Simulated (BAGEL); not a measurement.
# BH2SClO (SMILES OB(S)Cl): HF/6-31G(d) (density fitting with qzvpp-jkfit, spherical functions)

Aim: the vertical electron affinity of BH2SClO at HF/6-31G* (density fitting with qzvpp-jkfit, spherical functions), from 2 runs. 

The calculation is run with BAGEL 1.2.2.

1 further run of the same task is left out (set aside as unsound or not needed).

### 1 The structure to begin with

BH2SClO has 6 atoms, charge 0, and is taken as a singlet. SMILES: `OB(S)Cl`. The shape is that of a PBE0-D4/def2-TZVP optimisation. This is one conformer, not always the lowest.

Bond lengths: O1–B2 1.348 Å, B2–S3 1.800 Å, B2–Cl4 1.770 Å, O1–H5 0.962 Å, S3–H6 1.344 Å. Angles: O1–B2–S3 121.5°, O1–B2–Cl4 120.9°, S3–B2–Cl4 117.6°, B2–O1–H5 113.2°, B2–S3–H6 94.9°.

### 2 The energy at HF/6-31G(d) (density fitting with qzvpp-jkfit, spherical functions)

Contents of hf.json:

```json
{ "bagel": [

{
  "title": "molecule",
  "basis": "6-31gs.json",
  "df_basis": "qzvpp-jkfit",
  "angstrom": "true",
  "geometry": [
    { "atom": "O", "xyz": [       0.301700,       0.908000,      -0.627200 ] },
    { "atom": "B", "xyz": [      -0.232300,      -0.218400,      -0.112900 ] },
    { "atom": "S", "xyz": [       0.333000,      -0.896100,       1.455800 ] },
    { "atom": "Cl", "xyz": [      -1.520700,      -1.084000,      -0.964300 ] },
    { "atom": "H", "xyz": [      -0.088300,       1.162600,      -1.468700 ] },
    { "atom": "H", "xyz": [       1.248600,       0.063900,       1.671200 ] }
  ]
},

{ "title": "hf", "charge": 0 },

{ "title": "print", "file": "orbitals.molden", "orbitals": "true" }

]}
```

The basis set 6-31G* is read from a file made from the Basis Set Exchange's data (not shown).

The run is started by

```sh
BAGEL_NUM_THREADS=1 BAGEL hf.json > hf.out
```

The log of the run:

```text
* using 1 threads per process

  ===============================================================
  ===============================================================

  *** Geometry ***

  { "atom" : "O", "xyz" : [      0.570130,      1.715871,     -1.185236 ] },
  { "atom" : "B", "xyz" : [     -0.438983,     -0.412716,     -0.213350 ] },
  { "atom" : "S", "xyz" : [      0.629279,     -1.693384,      2.751063 ] },
  { "atom" : "Cl", "xyz" : [     -2.873707,     -2.048463,     -1.822263 ] },
  { "atom" : "H", "xyz" : [     -0.166863,      2.196996,     -2.775441 ] },
  { "atom" : "H", "xyz" : [      2.359512,      0.120753,      3.158110 ] },

  Number of auxiliary basis functions:      444

  Since a DF basis is specified, we compute 2- and 3-index integrals:
    o Being stored without compression. Storage requirement is 0.016 GB

  Number of basis functions:       68
  Number of electrons      :       48

    * METHOD: MOLECULE                             0.13

  *** RHF ***

  === Nuclear Repulsion ===
   185.6608348315

      * DIIS with orbital gradients will be used.

  === RHF iteration (6-31gs.json) ===
      0       -957.67545678          0.01973726           0.04
      1       -957.77899085          0.01225665           0.03
      2       -957.82374988          0.00161356           0.03
      3       -957.82524143          0.00029360           0.03
      4       -957.82530926          0.00007872           0.03
      5       -957.82531497          0.00002205           0.03
      6       -957.82531538          0.00000858           0.03
      7       -957.82531543          0.00000229           0.03
      8       -957.82531543          0.00000070           0.03
      9       -957.82531544          0.00000038           0.04
     10       -957.82531544          0.00000009           0.03
     11       -957.82531544          0.00000003           0.03
     12       -957.82531544          0.00000001           0.03
    * SCF iteration converged.

    * Permanent dipole moment:
           (   -0.227698,    -0.657290,     0.419517) a.u.

    * METHOD: HF                                   0.55

    * METHOD: PRINT                                0.01

  ===============================================================
```

Run time: 1.5 s. Hardware: 1 thread of Intel Xeon 6975P-C (Granite Rapids), shared host; peak memory 0.09 GiB.

### 3 The doublet anion

Contents of input.json:

```json
{ "bagel" : [

{
  "title" : "molecule",
  "basis" : "6-31gs.json",
  "df_basis" : "qzvpp-jkfit",
  "angstrom" : true,
  "geometry" : [
    { "atom" : "O", "xyz" : [    0.301700,    0.908000,   -0.627200 ] },
    { "atom" : "B", "xyz" : [   -0.232300,   -0.218400,   -0.112900 ] },
    { "atom" : "S", "xyz" : [    0.333000,   -0.896100,    1.455800 ] },
    { "atom" : "Cl", "xyz" : [   -1.520700,   -1.084000,   -0.964300 ] },
    { "atom" : "H", "xyz" : [   -0.088300,    1.162600,   -1.468700 ] },
    { "atom" : "H", "xyz" : [    1.248600,    0.063900,    1.671200 ] }
  ]
},
{
  "title" : "uhf",
  "charge" : -1,
  "nopen" : 1
},
{
  "title" : "print",
  "file" : "orbitals.molden",
  "orbitals" : true
}

]}
```

The basis set 6-31G* is read from a file made from the Basis Set Exchange's data (not shown).

The run is started by

```sh
BAGEL_NUM_THREADS=1 BAGEL input.json > input.out
```

The log of the run:

```text
* using 1 threads per process

  ===============================================================
  ===============================================================

  *** Geometry ***

  { "atom" : "O", "xyz" : [      0.570130,      1.715871,     -1.185236 ] },
  { "atom" : "B", "xyz" : [     -0.438983,     -0.412716,     -0.213350 ] },
  { "atom" : "S", "xyz" : [      0.629279,     -1.693384,      2.751063 ] },
  { "atom" : "Cl", "xyz" : [     -2.873707,     -2.048463,     -1.822263 ] },
  { "atom" : "H", "xyz" : [     -0.166863,      2.196996,     -2.775441 ] },
  { "atom" : "H", "xyz" : [      2.359512,      0.120753,      3.158110 ] },

  Number of auxiliary basis functions:      444

  Since a DF basis is specified, we compute 2- and 3-index integrals:
    o Being stored without compression. Storage requirement is 0.016 GB

  Number of basis functions:       68
  Number of electrons      :       48

    * METHOD: MOLECULE                             0.14

  *** Open-shell HF ***

  === Nuclear Repulsion ===
   185.6608348315

      * DIIS with orbital gradients will be used.

  === UHF iteration (6-31gs.json) ===
      0       -957.51643932          0.04279340           0.07
      1       -957.66064957          0.02492234           0.07
      2       -957.69664465          0.01487283           0.09
      3       -957.71513321          0.00102717           0.07
      4       -957.71548320          0.00031164           0.07
      5       -957.71553121          0.00007410           0.07
      6       -957.71554689          0.00002211           0.07
      7       -957.71555137          0.00001229           0.07
      8       -957.71555278          0.00000462           0.07
      9       -957.71555329          0.00000126           0.07
     10       -957.71555334          0.00000056           0.07
     11       -957.71555335          0.00000026           0.07
     12       -957.71555335          0.00000013           0.11
     13       -957.71555336          0.00000007           0.09
     14       -957.71555336          0.00000004           0.11
     15       -957.71555336          0.00000002           0.11
     16       -957.71555336          0.00000001           0.11
     17       -957.71555336          0.00000001           0.11
    * SCF iteration converged.

    * S^2 (UHF) is 0.7628

    * Permanent dipole moment:
           (   -0.011251,    -0.451712,     0.494112) a.u.

    * METHOD: UHF                                  1.63

    * METHOD: PRINT                                0.01

  ===============================================================
```

Wall time 2.6 s (1 thread of Intel Xeon 6975P-C (Granite Rapids), shared host); peak memory 0.094 GiB.

### 4 What came out

At HF/6-31G* (density fitting with qzvpp-jkfit, spherical functions):

| quantity | value |
| --- | --- |
| singlet BH2SClO: total energy | -957.82532 Eh |
| singlet BH2SClO: dipole moment | 2.06 D |
| singlet BH2SClO: HOMO energy | -10.75 eV |
| singlet BH2SClO: LUMO energy | 4.08 eV |
| singlet BH2SClO: HOMO–LUMO gap | 14.82 eV |
| doublet anion: total energy | -957.71555 Eh |
| doublet anion: ⟨S²⟩ | 0.763 |
| vertical electron affinity (to the doublet anion) | -2.987 eV |

**Reading.** The anion lies 2.99 eV (288 kJ/mol) above the neutral: the electron isn't bound at this level, and such a value depends on the basis. Without diffuse functions anions come out too high. Hartree–Fock misses the correlation that binds many anions.
